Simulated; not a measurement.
# Si3WN: a trial structure relaxed, part 2 of 3

Aim: relax a trial structure of Si3WN and see where it ends.

DFT PBE, scalar-relativistic, plane waves, PAW. The steps go on from the part before.

### 4 Coarse relaxation, continued

The end of the coarse run is made exact in the group found at a tolerance of 0.06 Å and reduced to its primitive cell.

input.yaml reads:

```yaml
crystal:
  lattice:
    - [5.1682474958, 0.0, 0.0]
    - [0.0, 5.1682474958, 0.0]
    - [0.0, 0.0, 3.1016105507]
  atoms:
    - { symbol: Si, position: [0.5, 0.5, 0.5] }
    - { symbol: Si, position: [0.0, 0.5, 0.0] }
    - { symbol: Si, position: [0.5, 0.0, 0.0] }
    - { symbol: W, position: [0.0, 0.0, 0.0] }
    - { symbol: "N", position: [0.5, 0.5, 0.0] }
basis:
  ecutwfc: 420
kpoints:
  mp_grid: { grid: [4, 4, 6] }
hamiltonian:
  xc: pbe
scf:
  occupations: { method: gaussian, width: 0.1 }
  lower_state_search: "off"
output:
  forces: true
  stress: true
  eigenvalues: true
relax:
  adjacent_minimum: "off"
  f_tol: 0.04
  max_steps: 70
  cell: { stress_tol: 0.4 }
```

Started as:

```console
> dft run input.yaml --threads 1 --pin off --max-ram 2560MiB --backend cpu --events-out ev --progress --plain --runs-dir out
```

Log:

```text
Warning: RAYON_NUM_THREADS=1 ignored (pool sized by the plan → 1); use --threads N
Engine: dft, x86_64-unknown-linux-gnu
Pseudopotentials: kind: paw
Pseudopotential: Si, paw, valence charge 4, recommended cutoff 420 eV (normal), Si.paw
Pseudopotential: W, paw, valence charge 14, recommended cutoff 420 eV (normal), W.paw
Pseudopotential: N, paw, valence charge 5, recommended cutoff 420 eV (normal), N.paw
Functional definition: PBE
  parameter kappa = 0.804
  parameter beta = 0.06672455060314922
  exchange = pbe_x(kappa = kappa, mu = beta*pi^2/3)
  correlation = pbe_c(beta = beta)
Crystal: 5 atoms, lattice volume = 82.846 Å³
Basis set: ecut = 420 eV, 1603 PW (Γ), exchange–correlation on 72×72×48 points (8 copies of the dense FFT grid, shifted against one another)
Bands: 21, of which v1, the nominal top of the filled ones, is band 16 counted from 1 (15 counted from 0)
Symmetry: 16 space group operations
Space group: P4/mmm (ITA 123), of the structure as read, at distance tolerance 4.4e-5 Å
k-points: 24 of 96
Non-local potential: Si, projectors of the file, l = 0: 2, l = 1: 2, l = 2: 2
Non-local potential: W, projectors of the file, l = 0: 3, l = 1: 2, l = 2: 2, l = 3: 1
Non-local potential: N, projectors of the file, l = 0: 2, l = 1: 2, l = 2: 1
PAW form: soft (Blöchl's): semilocal exchange-correlation on the pseudo side does not see the compensation charge
PAW one-centre angular grid: Si, 110 points (default); XC on 64 Gauss nodes
PAW one-centre angular grid: W, 590 points (default); XC on 64 Gauss nodes
PAW one-centre angular grid: N, 110 points (default); XC on 64 Gauss nodes
Initial density: superposition of atomic densities (neutral atoms: chi_scale 0, normalization atom), corrected by the library's trained network
Initial wavefunctions: pseudopotential atomic-orbital guess
Functional: x = pbe(κ = 0.804, μ = 0.2195149727645171), c = pbe(β = 0.06672455060314922)
SCF iter   1: F=—  HF=-12669.937638 eV  |F-HF|=—  |Δ(HF+E_count)|=         —  Δρ=1.12e-2  dr2=2.40e-1  ethr=1.77e-3  ⟨swp⟩=5.4  Hψ=2657  notcnv=0
preconditioner: auto → Kerker (q_TF=auto, 2.316 Å⁻¹)  [metal: Δε(μ)=0.065 eV  Ē_g=7.464 eV  σ=0.100 eV  W_gap=0.36  n_scr=10 (ndim 8)  ℏωp=19.6 eV  f_vac=0.000  D(μ)=3.48/eV (n_scr^D=38)]
SCF iter   2: F=—  HF=-12669.909879 eV  |F-HF|=—  |Δ(HF+E_count)|=   2.78e-2  Δρ=6.11e-3  dr2=8.48e-2  ethr=7.76e-4  ⟨swp⟩=1.0  Hψ=697  notcnv=0
SCF iter   3: F=—  HF=-12669.897609 eV  |F-HF|=—  |Δ(HF+E_count)|=   1.23e-2  Δρ=1.29e-3  dr2=1.37e-3  ethr=2.73e-4  ⟨swp⟩=1.8  Hψ=577  notcnv=0  defer=1
SCF iter   4: F=—  HF=-12669.897545 eV  |F-HF|=—  |Δ(HF+E_count)|=   6.37e-5  Δρ=2.90e-4  dr2=1.61e-4  ethr=4.43e-6  ⟨swp⟩=2.1  Hψ=774  notcnv=0  defer=2
SCF iter   5: F=—  HF=-12669.897533 eV  |F-HF|=—  |Δ(HF+E_count)|=   1.17e-5  Δρ=8.84e-5  dr2=2.21e-5  ethr=5.19e-7  ⟨swp⟩=1.4  Hψ=501  notcnv=0  defer=2
SCF iter   6: F=—  HF=-12669.897622 eV  |F-HF|=—  |Δ(HF+E_count)|=   8.83e-5  Δρ=2.61e-5  dr2=1.53e-6  ethr=7.14e-8  ⟨swp⟩=1.1  Hψ=497  notcnv=0  defer=3
SCF iter   7: F=-12669.897622 eV  HF=-12669.897622 eV  |F-HF|=1.74e-8  |Δ(HF+E_count)|=   1.17e-7  Δρ=3.43e-6  dr2=2.22e-8  ethr=3.23e-10  ⟨swp⟩=6.0  Hψ=2306  notcnv=0
SCF 1 converged in 7 iterations: F = -12669.897622 eV  dr2 = 2.22e-8
relax step   1: F+E_penalty+E_count = -12669.89762153 eV  Δ(F+E_penalty+E_count) = +0.000e0 eV  max|allowed force component| = 1.274e-29 eV/Å  Δτ_max = 0.0000 Å  P = +3.200 GPa  Ω = 82.846 Å³  (7 SCF iters, dr2 threshold 1.00e-7 eV, accepted)
Crystal: 5 atoms, lattice volume = 80.847 Å³
Basis set: ecut = 420 eV, 1575 PW (Γ), exchange–correlation on 72×72×48 points (8 copies of the dense FFT grid, shifted against one another)
Initial density: handed on by an earlier stage of this run
Initial wavefunctions: those handed on with the density
iter 1 solved again at ethr=2.06e-4 eV; its pass at ethr=3.10e-3 eV (dr2=6.39e-2 eV) is discarded
SCF iter   1: F=—  HF=-12670.089887 eV  |F-HF|=—  |Δ(HF+E_count)|=         —  Δρ=6.85e-3  dr2=6.44e-2  ethr=2.06e-4  ⟨swp⟩=1.0  Hψ=2906  notcnv=0
preconditioner: auto → Kerker (q_TF=auto, 2.325 Å⁻¹)  [metal: Δε(μ)=0.016 eV  Ē_g=7.407 eV  σ=0.100 eV  W_gap=0.09  n_scr=10 (ndim 8)  ℏωp=19.8 eV  f_vac=0.000  D(μ)=3.78/eV (n_scr^D=38)]
SCF iter   2: F=—  HF=-12670.080595 eV  |F-HF|=—  |Δ(HF+E_count)|=   9.29e-3  Δρ=3.28e-3  dr2=1.52e-2  ethr=2.06e-4  ⟨swp⟩=1.0  Hψ=504  notcnv=0
SCF iter   3: F=—  HF=-12670.077372 eV  |F-HF|=—  |Δ(HF+E_count)|=   3.22e-3  Δρ=5.88e-4  dr2=2.38e-4  ethr=4.92e-5  ⟨swp⟩=2.2  Hψ=692  notcnv=0
SCF iter   4: F=—  HF=-12670.077432 eV  |F-HF|=—  |Δ(HF+E_count)|=   5.98e-5  Δρ=9.07e-5  dr2=6.68e-6  ethr=7.69e-7  ⟨swp⟩=2.6  Hψ=825  notcnv=0
iter 5 did not close the SCF: its close was put off for the readings that it lacked (scf_convergence_deferred on its scf_iter line)
SCF iter   5: F=-12670.077432 eV  HF=-12670.077432 eV  |F-HF|=2.50e-8  |Δ(HF+E_count)|=   1.26e-7  Δρ=1.90e-5  dr2=2.54e-7  ethr=2.15e-8  ⟨swp⟩=2.8  Hψ=848  notcnv=0
SCF iter   6: F=-12670.077432 eV  HF=-12670.077432 eV  |F-HF|=1.72e-9  |Δ(HF+E_count)|=   4.24e-8  Δρ=3.08e-6  dr2=7.38e-9  ethr=8.19e-10  ⟨swp⟩=2.9  Hψ=1924  notcnv=0
SCF 2 converged in 6 iterations: F = -12670.077432 eV  dr2 = 7.38e-9
relax step   2: F+E_penalty+E_count = -12670.07743186 eV  Δ(F+E_penalty+E_count) = -1.798e-1 eV  max|allowed force component| = 2.524e-30 eV/Å  Δτ_max = 0.0000 Å  P = +4.740 GPa  Ω = 80.847 Å³  energy of the carried Pulay correction = +1.886e-3 eV  (6 SCF iters, dr2 threshold 5.00e-7 eV, accepted)
Crystal: 5 atoms, lattice volume = 84.528 Å³
Basis set: ecut = 420 eV, 1647 PW (Γ), exchange–correlation on 72×72×48 points (8 copies of the dense FFT grid, shifted against one another)
iter 1 solved again at ethr=9.16e-4 eV; its pass at ethr=3.10e-3 eV (dr2=2.84e-1 eV) is discarded
SCF iter   1: F=—  HF=-12670.283508 eV  |F-HF|=—  |Δ(HF+E_count)|=         —  Δρ=1.75e-2  dr2=2.83e-1  ethr=9.16e-4  ⟨swp⟩=1.0  Hψ=3104  notcnv=0
preconditioner: auto → Kerker (q_TF=auto, 2.308 Å⁻¹)  [metal: Δε(μ)=0.016 eV  Ē_g=7.073 eV  σ=0.100 eV  W_gap=0.09  n_scr=18 (ndim 8)  ℏωp=19.4 eV  f_vac=0.000  D(μ)=1.97/eV (n_scr^D=10)]
SCF iter   2: F=—  HF=-12670.229191 eV  |F-HF|=—  |Δ(HF+E_count)|=   5.43e-2  Δρ=7.35e-3  dr2=4.96e-2  ethr=9.12e-4  ⟨swp⟩=2.1  Hψ=789  notcnv=0
SCF iter   3: F=—  HF=-12670.216712 eV  |F-HF|=—  |Δ(HF+E_count)|=   1.25e-2  Δρ=1.35e-3  dr2=1.08e-3  ethr=1.60e-4  ⟨swp⟩=2.0  Hψ=769  notcnv=0  defer=2
SCF iter   4: F=—  HF=-12670.216421 eV  |F-HF|=—  |Δ(HF+E_count)|=   2.91e-4  Δρ=1.53e-4  dr2=1.76e-5  ethr=3.50e-6  ⟨swp⟩=2.0  Hψ=670  notcnv=0  defer=2
SCF iter   5: F=—  HF=-12670.216604 eV  |F-HF|=—  |Δ(HF+E_count)|=   1.82e-4  Δρ=3.97e-5  dr2=2.02e-6  ethr=5.69e-8  ⟨swp⟩=2.3  Hψ=742  notcnv=0  defer=2
SCF iter   6: F=-12670.216604 eV  HF=-12670.216604 eV  |F-HF|=2.73e-8  |Δ(HF+E_count)|=   4.40e-8  Δρ=8.43e-6  dr2=8.20e-8  ethr=1.61e-9  ⟨swp⟩=6.2  Hψ=2226  notcnv=0
SCF 3 converged in 6 iterations: F = -12670.216604 eV  dr2 = 8.20e-8
relax step   3: F+E_penalty+E_count = -12670.21660361 eV  Δ(F+E_penalty+E_count) = -1.392e-1 eV  max|allowed force component| = 1.183e-30 eV/Å  Δτ_max = 0.0000 Å  P = -1.230 GPa  Ω = 84.528 Å³  energy of the carried Pulay correction = -5.838e-4 eV  (6 SCF iters, dr2 threshold 5.00e-7 eV, accepted)
Crystal: 5 atoms, lattice volume = 83.317 Å³
Basis set: ecut = 420 eV, 1623 PW (Γ), exchange–correlation on 72×72×48 points (8 copies of the dense FFT grid, shifted against one another)
iter 1 solved again at ethr=1.91e-5 eV; its pass at ethr=3.10e-3 eV (dr2=5.91e-3 eV) is discarded
SCF iter   1: F=—  HF=-12670.221701 eV  |F-HF|=—  |Δ(HF+E_count)|=         —  Δρ=1.68e-3  dr2=6.38e-3  ethr=1.91e-5  ⟨swp⟩=2.0  Hψ=2797  notcnv=0
preconditioner: auto → Kerker (q_TF=auto, 2.314 Å⁻¹)  [metal: Δε(μ)=0.088 eV  Ē_g=7.196 eV  σ=0.100 eV  W_gap=0.47  n_scr=18 (ndim 8)  ℏωp=19.5 eV  f_vac=0.000  D(μ)=2.05/eV (n_scr^D=10)]
SCF iter   2: F=—  HF=-12670.220888 eV  |F-HF|=—  |Δ(HF+E_count)|=   8.14e-4  Δρ=8.04e-4  dr2=1.45e-3  ethr=1.91e-5  ⟨swp⟩=1.0  Hψ=504  notcnv=0
SCF iter   3: F=—  HF=-12670.220608 eV  |F-HF|=—  |Δ(HF+E_count)|=   2.79e-4  Δρ=1.67e-4  dr2=2.21e-5  ethr=4.69e-6  ⟨swp⟩=1.0  Hψ=504  notcnv=0
SCF iter   4: F=—  HF=-12670.220774 eV  |F-HF|=—  |Δ(HF+E_count)|=   1.66e-4  Δρ=3.84e-5  dr2=1.16e-6  ethr=7.13e-8  ⟨swp⟩=2.0  Hψ=719  notcnv=0
iter 5 did not close the SCF: its close was put off for the readings that it lacked (scf_convergence_deferred on its scf_iter line)
SCF iter   5: F=-12670.220774 eV  HF=-12670.220774 eV  |F-HF|=5.80e-8  |Δ(HF+E_count)|=   8.04e-8  Δρ=9.52e-6  dr2=1.11e-7  ethr=3.75e-9  ⟨swp⟩=2.4  Hψ=759  notcnv=0
SCF iter   6: F=-12670.220774 eV  HF=-12670.220774 eV  |F-HF|=2.89e-9  |Δ(HF+E_count)|=   9.34e-9  Δρ=1.85e-6  dr2=4.49e-9  ethr=3.59e-10  ⟨swp⟩=2.1  Hψ=1684  notcnv=0
SCF 4 converged in 6 iterations: F = -12670.220774 eV  dr2 = 4.49e-9
relax step   4: F+E_penalty+E_count = -12670.22077405 eV  Δ(F+E_penalty+E_count) = -4.170e-3 eV  max|allowed force component| = 1.267e-29 eV/Å  Δτ_max = 0.0000 Å  P = +0.362 GPa  Ω = 83.317 Å³  energy of the carried Pulay correction = +3.943e-4 eV  (6 SCF iters, dr2 threshold 5.00e-7 eV, accepted)
Crystal: 5 atoms, lattice volume = 83.574 Å³
iter 1 solved again at ethr=1.86e-6 eV; its pass at ethr=3.10e-3 eV (dr2=5.75e-4 eV) is discarded
SCF iter   1: F=—  HF=-12670.221186 eV  |F-HF|=—  |Δ(HF+E_count)|=         —  Δρ=5.48e-4  dr2=6.34e-4  ethr=1.86e-6  ⟨swp⟩=2.1  Hψ=2721  notcnv=0
preconditioner: auto → Kerker (q_TF=auto, 2.313 Å⁻¹)  [metal: Δε(μ)=0.062 eV  Ē_g=7.187 eV  σ=0.100 eV  W_gap=0.34  n_scr=18 (ndim 8)  ℏωp=19.5 eV  f_vac=0.000  D(μ)=2.23/eV (n_scr^D=10)]
SCF iter   2: F=—  HF=-12670.221115 eV  |F-HF|=—  |Δ(HF+E_count)|=   7.09e-5  Δρ=2.66e-4  dr2=1.44e-4  ethr=1.86e-6  ⟨swp⟩=1.0  Hψ=504  notcnv=0
SCF iter   3: F=—  HF=-12670.221257 eV  |F-HF|=—  |Δ(HF+E_count)|=   1.42e-4  Δρ=5.01e-5  dr2=2.49e-6  ethr=4.64e-7  ⟨swp⟩=1.0  Hψ=504  notcnv=0
iter 4 did not close the SCF: its close was put off for the readings that it lacked (scf_convergence_deferred on its scf_iter line)
SCF iter   4: F=-12670.221257 eV  HF=-12670.221257 eV  |F-HF|=4.18e-8  |Δ(HF+E_count)|=   7.37e-7  Δρ=1.10e-5  dr2=9.35e-8  ethr=8.03e-9  ⟨swp⟩=2.5  Hψ=720  notcnv=0
iter 5 did not close the SCF: its close was put off for the readings that it lacked (scf_convergence_deferred on its scf_iter line)
SCF iter   5: F=-12670.221257 eV  HF=-12670.221257 eV  |F-HF|=3.72e-9  |Δ(HF+E_count)|=   9.94e-9  Δρ=2.42e-6  dr2=7.47e-9  ethr=3.02e-10  ⟨swp⟩=2.2  Hψ=754  notcnv=0
SCF iter   6: F=-12670.221257 eV  HF=-12670.221257 eV  |F-HF|=2.18e-10  |Δ(HF+E_count)|=  2.00e-10  Δρ=5.51e-7  dr2=3.43e-10  ethr=2.41e-11  ⟨swp⟩=1.0  Hψ=1381  notcnv=0
the search or the solves at the SCF's close seem to have found levels that the self-consistency loop had missed (the run counts 1). By its estimate they hold under 1e-12 electrons; where the run keeps them, the occupations were computed again with them
SCF 5 converged in 6 iterations: F = -12670.221257 eV  dr2 = 3.43e-10
relax step   5: F+E_penalty+E_count = -12670.22125654 eV  Δ(F+E_penalty+E_count) = -4.825e-4 eV  max|allowed force component| = 2.800e-30 eV/Å  Δτ_max = 0.0000 Å  P = +0.035 GPa  Ω = 83.574 Å³  energy of the carried Pulay correction = +1.687e-4 eV  (6 SCF iters, dr2 threshold 5.00e-7 eV, accepted)
Initial wavefunctions: pseudopotential atomic-orbital guess (no wavefunctions were taken with the density)
iter 1 solved again at ethr=3.42e-6 eV; its pass at ethr=3.10e-3 eV (dr2=1.06e-3 eV) is discarded
SCF iter   1: F=—  HF=-12670.222965 eV  |F-HF|=—  |Δ(HF+E_count)|=         —  Δρ=2.26e-4  dr2=4.08e-6  ethr=3.42e-6  ⟨swp⟩=2.2  Hψ=3728  notcnv=0
eigensolver tolerance schedule: the retry pair's looser diagonalisation over-reported the residual by 258.66 of it (diagonalisation noise at 0.40 of the residual, at the tolerance the schedule requests for it); recorded, not acted on — ethr = c·dr2/N_el stays at c = 1.0e-1
preconditioner: auto → Kerker (q_TF=auto, 2.313 Å⁻¹)  [metal: Δε(μ)=0.070 eV  Ē_g=7.186 eV  σ=0.100 eV  W_gap=0.38  n_scr=18 (ndim 8)  ℏωp=19.5 eV  f_vac=0.000  D(μ)=2.19/eV (n_scr^D=10)]
SCF iter   2: F=—  HF=-12670.223171 eV  |F-HF|=—  |Δ(HF+E_count)|=   2.05e-4  Δρ=1.19e-4  dr2=1.06e-6  ethr=1.32e-8  ⟨swp⟩=2.0  Hψ=756  notcnv=0
SCF iter   3: F=—  HF=-12670.223184 eV  |F-HF|=—  |Δ(HF+E_count)|=   1.29e-5  Δρ=4.93e-6  dr2=9.88e-9  ethr=3.41e-9  ⟨swp⟩=2.0  Hψ=744  notcnv=0
iter 4 did not close the SCF: its close was put off for the readings that it lacked (scf_convergence_deferred on its scf_iter line)
SCF iter   4: F=-12670.223184 eV  HF=-12670.223184 eV  |F-HF|=4.18e-11  |Δ(HF+E_count)|=   5.40e-9  Δρ=8.61e-7  dr2=2.54e-10  ethr=3.19e-11  ⟨swp⟩=2.0  Hψ=772  notcnv=0
iter 5 did not close the SCF: its close was put off for the readings that it lacked (scf_convergence_deferred on its scf_iter line)
SCF iter   5: F=-12670.223184 eV  HF=-12670.223184 eV  |F-HF|=3.64e-12  |Δ(HF+E_count)|=  8.73e-11  Δρ=2.38e-7  dr2=3.33e-11  ethr=1.00e-12  ⟨swp⟩=2.2  Hψ=707  notcnv=0
SCF iter   6: F=-12670.223184 eV  HF=-12670.223184 eV  |F-HF|=1.82e-12  |Δ(HF+E_count)|=  1.27e-11  Δρ=4.59e-8  dr2=1.36e-12  ethr=1.00e-12  ⟨swp⟩=2.0  Hψ=1232  notcnv=0
SCF 6 converged in 6 iterations: F = -12670.223184 eV  dr2 = 1.36e-12
relax step   6: F+E_penalty+E_count = -12670.22318381 eV  Δ(F+E_penalty+E_count) = -1.927e-3 eV  max|allowed force component| = 2.445e-30 eV/Å  Δτ_max = 0.0000 Å  P = +0.063 GPa  Ω = 83.574 Å³  stress off target by 2.10e-1 GPa  SCF on the basis re-selected at this cell (its energy is not comparable with the rows above)  (6 SCF iters)
basis re-selected at this cell: Δ(F+E_penalty+E_count) = -1.927e-3 eV, ΔP = +0.028 GPa vs the last step (what re-selecting the basis moved, of the pressure what is left beyond the Pulay correction that the steps carried, after the strain that the cell walked since its last selection, with what the two solves' SCF thresholds leave and, on support functions, any second-order correction that the steps lacked; it is no measure of the basis error at this ecutwfc). This SCF's stress stands 2.10e-1 GPa from its target on what of the cell is left free (relax.cell.stress_tol is 4.00e-1 GPa) and its largest allowed force component is 2.45e-30 eV/Å (relax.f_tol is 4.00e-2 eV/Å): within both
SCF converged after 6 iterations
Free energy (F): -12670.223184 eV
Harris-Foulkes:  -12670.223184 eV  (|F-HF|=1.82e-12)
Internal energy: -12670.212233 eV  (E = F + TS)
E sigma→0 (E₀):  -12670.217708 eV
Entropy (-TS):   -0.010951 eV (-2.190 meV/atom)
Fermi energy:    9.616472 eV
--- Per-component energies (eV) ---
  E_band       = -199.040243
  E_kinetic    = 696.775282
  E_local      = -1536.007069  (includes V_loc(G=0)·N_el)
  E_nonlocal   = 126.700939
  E_hartree    = 557.193744
  E_xc         = -489.187751
  E_vxc        = -450.683792  (∫ρ·V_xc dr)
  E_paw        = -10226.563158  (= ΣΔE_a)
  E_vpaw       = -150.213155  (= ΣTr[D̂ρ^β])
  E_aug_tail   = 0.000064  (compensation charges beyond the density's cutoff)
  E_ewald      = -1799.124284
  E_smearing   = -0.010951  (= −TS)
  E_closure    = -0.000000  (closes the sum)
  Σ components = -12670.223184   (vs F -12670.223184, Δ=0.00e0)
--- Forces (eV/Å), atoms counted from 1 ---
  atom   1  Si     0.00000000     0.00000000     0.00000000
  atom   2  Si     0.00000000     0.00000000     0.00000000
  atom   3  Si     0.00000000     0.00000000     0.00000000
  atom   4  W      0.00000000    -0.00000000     0.00000000
  atom   5  N      0.00000000    -0.00000000     0.00000000
  max |Σ_I F_I| component: 3.55e-30 eV/Å
--- Stress (GPa, compression-positive) ---
       -0.010070       0.000000       0.000000
        0.000000      -0.010070       0.000000
        0.000000       0.000000       0.209595
  P = ⅓ Tr σ = 0.0632 GPa (0.632 kbar)
--- Band table (eV; the first three rows and the last of 24) ---
  k-point 0: bands = ["-64.0379", "-28.3585", "-28.1963", "-28.1963", "-8.0817", "0.7995", "1.8463", "2.1400", "2.7354", "2.7354", "7.5997", "8.5154", "8.5312", "9.1770", "9.1770", "10.6447", "10.6447", "11.1417", "12.8771", "13.0516", "13.0516"]
  k-point 1: bands = ["-64.0368", "-28.3904", "-28.1933", "-28.1933", "-7.8836", "0.5852", "1.4392", "2.4095", "2.9873", "2.9873", "7.8301", "8.6641", "8.9773", "8.9773", "9.3346", "10.4986", "10.4986", "10.6919", "12.2509", "12.2509", "12.2574"]
  k-point 2: bands = ["-64.0346", "-28.4536", "-28.1874", "-28.1874", "-7.4152", "-0.7791", "2.0134", "3.0966", "3.6378", "3.6378", "7.1776", "8.1972", "8.1972", "8.9922", "9.0482", "10.3757", "10.3757", "10.7788", "10.7788", "11.0620", "12.3052"]
  k-point 23: bands = ["-64.0333", "-28.4848", "-28.1868", "-28.1868", "-7.0511", "-1.3175", "2.2828", "2.2828", "5.1765", "5.1765", "5.6422", "7.2867", "7.8466", "7.8466", "8.0902", "10.1459", "10.5101", "10.5101", "10.7409", "12.6064", "13.3169"]
--- Relaxed structure (5 steps of the walk, 5 accepted, 1 SCFs on fresh bases) ---
  F+E_penalty+E_count = -12670.22318381 eV   max|allowed force component| = 2.445e-30 eV/Å   (the final SCF, on the basis selected at the relaxed cell)
  cell:  # Å, volume = 83.5737 Å³
    - [5.031060189862922, -1.7124599694994552e-34, 0.0]
    - [-1.7124599694994552e-34, 5.031060189862922, 0.0]
    - [0.0, 0.0, 3.301797227086332]
  atoms:
    - { symbol: Si, position: [0.5, 0.5, 0.4999999999999999] }
    - { symbol: Si, position: [-4.5998566768231125e-36, 0.5, 0.0] }
    - { symbol: Si, position: [0.5, -1.9214591181666188e-36, 0.0] }
    - { symbol: W, position: [1.2227467115605731e-36, -4.1049353888104966e-36, 0.0] }
    - { symbol: N, position: [0.5, 0.5, 0.0] }
```

It took 26 s on 1 thread of Intel Xeon Platinum 8259CL at 2.50GHz (Skylake/Cascade Lake), shared host; peak memory 0.43 GiB.

Relaxation path:

| step | energy from step 1 (eV/cell) | largest force component (eV/Å) | pressure (GPa) | volume (Å³) |
| --- | --- | --- | --- | --- |
| 1 | 0.0000 | 0.0000 | 3.20 | 82.85 |
| 2 | -0.1798 | 0.0000 | 4.74 | 80.85 |
| 3 | -0.3190 | 0.0000 | -1.23 | 84.53 |
| 4 | -0.3232 | 0.0000 | 0.36 | 83.32 |
| 5 | -0.3236 | 0.0000 | 0.03 | 83.57 |
| 6 | -0.3256 | 0.0000 | 0.06 | 83.57 |

Step 1 is the start. Step 6 repeats the geometry before it on a plane-wave basis chosen anew for that cell, so its energy need not be comparable with the rows above.

|  | before | after | change |
| --- | --- | --- | --- |
| a (Å) | 5.168 | 5.031 | -2.7 % |
| b (Å) | 5.168 | 5.031 | -2.7 % |
| c (Å) | 3.102 | 3.302 | +6.5 % |
| volume (Å³/atom) | 16.57 | 16.71 | +0.9 % |
| shortest distance (Å) | 1.551 | 1.651 | +6.5 % |
| space group (0.01 Å) | P4/mmm | P4/mmm | same |

The run keeps the 16 symmetry operations of the start, so it could not have lowered the symmetry.

(Part 2 of 3 ends here.)
